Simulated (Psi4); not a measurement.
# CoCl2 (SMILES [Cl][Co][Cl]): U-r2SCAN/def2-TZVPD (sweep point 4)

Aim: the vertical quartet–doublet gap of CoCl2 at U-r2SCAN/def2-TZVPD (sweep point 4), from 2 runs. 

Program for the calculation: Psi4 1.11.

1 further run of the same task is left out (it didn't finish).

**1. Starting point**

The species is CoCl2 (3 atoms), meant as a quartet with charge 0. As SMILES, `[Cl][Co][Cl]`. Geometry: a GFN2-xTB relaxation, a rough one for these elements and not checked as a minimum.

Bond lengths: Co1–Cl2 1.947 Å, Co1–Cl3 1.948 Å. Angles: Cl2–Co1–Cl3 180.0°.

**2. The energy at U-r2SCAN/def2-TZVPD (sweep point 4)**

cl2co.inp reads:

```
memory 1600 mb

molecule m {
  0 4
  Co     0.00032125     0.00018897     0.00043464
  Cl    -0.02828920    -0.03541347     3.67961802
  Cl     0.02794905     0.03522449    -3.68007155
  units bohr
  symmetry c1
}

set {
  basis def2-TZVPD
  reference uks
  puream true
  scf_type pk
  dft_radial_points 99
  dft_spherical_points 590
  maxiter 150
}

energy('r2scan')
print_variables()
```

Run with:

```
$ psi4 -i cl2co.inp -o cl2co.out -n 1
```

cl2co.out:

```text
[...]
  Running in c1 symmetry.
[...]
  Nuclear repulsion =  288.713282683291482
[...]
  Multiplicity = 4
[...]
  Nalpha       = 32
  Nbeta        = 29
[...]
    Number of basis functions: 140
[...]
   @UKS iter   1: -2296.01962793187931    6.39623e+00   3.84854e-02 DIIS/ADIIS
[...]
   @UKS iter  14: -2303.23031284706394   -2.10063e-07   2.94141e-07 DIIS
[...]
   @S^2 Observed:                3.762584867E+00
[...]
    Orbital Energies [Eh]
    ---------------------
    Alpha Occupied:
       1A   -277.133468     2A   -101.201219     3A   -101.201137
       4A    -32.819984     5A    -28.433640     6A    -28.433638
       7A    -28.428576     8A     -9.379068     9A     -9.378977
      10A     -7.117826    11A     -7.117826    12A     -7.117734
      13A     -7.117734    14A     -7.117271    15A     -7.117182
      16A     -3.856408    17A     -2.527610    18A     -2.527604
      19A     -2.527114    20A     -0.810049    21A     -0.792215
      22A     -0.445510    23A     -0.422625    24A     -0.422624
      25A     -0.392274    26A     -0.351012    27A     -0.343707
      28A     -0.337685    29A     -0.337685    30A     -0.293891
      31A     -0.291108    32A     -0.291107
[...]
  @UKS Final Energy: -2303.23031284706394
   => Energetics <=
    Nuclear Repulsion Energy =            288.7132826832914816
    One-Electron Energy =               -3761.1558038138882694
    Two-Electron Energy =                1285.0852090217513251
    DFT Exchange-Correlation Energy =    -115.8730007382184226
    Empirical Dispersion Energy =           0.0000000000000000
    VV10 Nonlocal Energy =                  0.0000000000000000
    Total Energy =                      -2303.2303128470639422
[...]
 Multipole Moments:
 ------------------------------------------------------------------------------------
     Multipole            Electronic (a.u.)      Nuclear  (a.u.)        Total (a.u.)
 ------------------------------------------------------------------------------------
 L = 1.  Multiply by 2.5417464519 to convert [e a0] to [Debye]
 Dipole X            :         -0.0007601            0.0005080           -0.0002521
 Dipole Y            :          0.0018850           -0.0005923            0.0012927
 Dipole Z            :          0.0000012            0.0000000            0.0000012
 Magnitude           :                                                    0.0013170
[...]
```

It took 51 s on 1 thread of Intel Xeon Platinum 8375C at 2.90GHz (Ice Lake), shared host; peak memory 1.1 GiB.

**3. The doublet, same level**

job.inp reads:

```
memory 1.6 GB

molecule {
  0 2
  Co     0.00032125     0.00018897     0.00043464
  Cl    -0.02828920    -0.03541347     3.67961802
  Cl     0.02794905     0.03522449    -3.68007155
  units bohr
  symmetry c1
}

set {
  basis def2-TZVPD
  reference uks
  puream true
  scf_type pk
  dft_radial_points 99
  dft_spherical_points 590
  maxiter 150
}

e_tot, wfn = energy('r2scan', return_wfn=True)
print_variables()
```

Run with:

```
$ psi4 -i job.inp -o job.out -n 1
```

job.out:

```text
[...]
  Running in c1 symmetry.
[...]
  Nuclear repulsion =  288.713282683291482
[...]
  Multiplicity = 2
[...]
  Nalpha       = 31
  Nbeta        = 30
[...]
    Number of basis functions: 140
[...]
   @UKS iter   1: -2295.90929760967265    6.50656e+00   3.86034e-02 DIIS/ADIIS
[...]
   @UKS iter  22: -2303.18696897448990    2.74565e-07   5.71805e-07 DIIS
[...]
   @S^2 Observed:                1.756900765E+00
[...]
    Orbital Energies [Eh]
    ---------------------
    Alpha Occupied:
       1A   -277.117180     2A   -101.204783     3A   -101.204660
       4A    -32.775783     5A    -28.405081     6A    -28.391698
       7A    -28.386119     8A     -9.382089     9A     -9.381966
      10A     -7.121559    11A     -7.121434    12A     -7.120861
      13A     -7.120736    14A     -7.120153    15A     -7.120032
      16A     -3.774325    17A     -2.489121    18A     -2.428205
      19A     -2.426722    20A     -0.810208    21A     -0.794374
      22A     -0.426693    23A     -0.402998    24A     -0.388685
      25A     -0.350860    26A     -0.340421    27A     -0.337969
      28A     -0.315249    29A     -0.283107    30A     -0.269821
      31A     -0.257604
[...]
  @UKS Final Energy: -2303.18696897448990
   => Energetics <=
    Nuclear Repulsion Energy =            288.7132826832914816
    One-Electron Energy =               -3761.5741102932797730
    Two-Electron Energy =                1285.5005682579731001
    DFT Exchange-Correlation Energy =    -115.8267096224743256
    Empirical Dispersion Energy =           0.0000000000000000
    VV10 Nonlocal Energy =                  0.0000000000000000
    Total Energy =                      -2303.1869689744899006
[...]
 Multipole Moments:
 ------------------------------------------------------------------------------------
     Multipole            Electronic (a.u.)      Nuclear  (a.u.)        Total (a.u.)
 ------------------------------------------------------------------------------------
 L = 1.  Multiply by 2.5417464519 to convert [e a0] to [Debye]
 Dipole X            :         -0.0007429            0.0005080           -0.0002349
 Dipole Y            :          0.0014187           -0.0005923            0.0008264
 Dipole Z            :          0.0000248            0.0000000            0.0000248
 Magnitude           :                                                    0.0008595
[...]
```

It took 82 s on 1 thread of Intel Xeon Platinum 8375C at 2.90GHz (Ice Lake), shared host; peak memory 1.1 GiB.

**4. Results**

Level: U-r2SCAN/def2-TZVPD (sweep point 4).

| quantity | value |
| --- | --- |
| quartet: total energy | -2303.23031 Eh |
| quartet: dipole moment | 0.00 D |
| quartet: HOMO energy (highest over α and β) | -6.91 eV |
| quartet: LUMO energy (lowest over α and β) | -5.35 eV |
| quartet: ⟨S²⟩ | 3.763 |
| doublet: total energy | -2303.18697 Eh |
| doublet: dipole moment | 0.00 D |
| doublet: HOMO energy (highest over α and β) | -7.01 eV |
| doublet: LUMO energy (lowest over α and β) | -6.12 eV |
| doublet: ⟨S²⟩ | 1.757 |
| vertical energy of the doublet above the quartet | 1.179 eV |

At this shape the doublet lies 1.18 eV (27 kcal/mol) above the quartet. ⟨S²⟩ (doublet) is 1.76 where a pure doublet has 0.75: the reference is spin-contaminated.
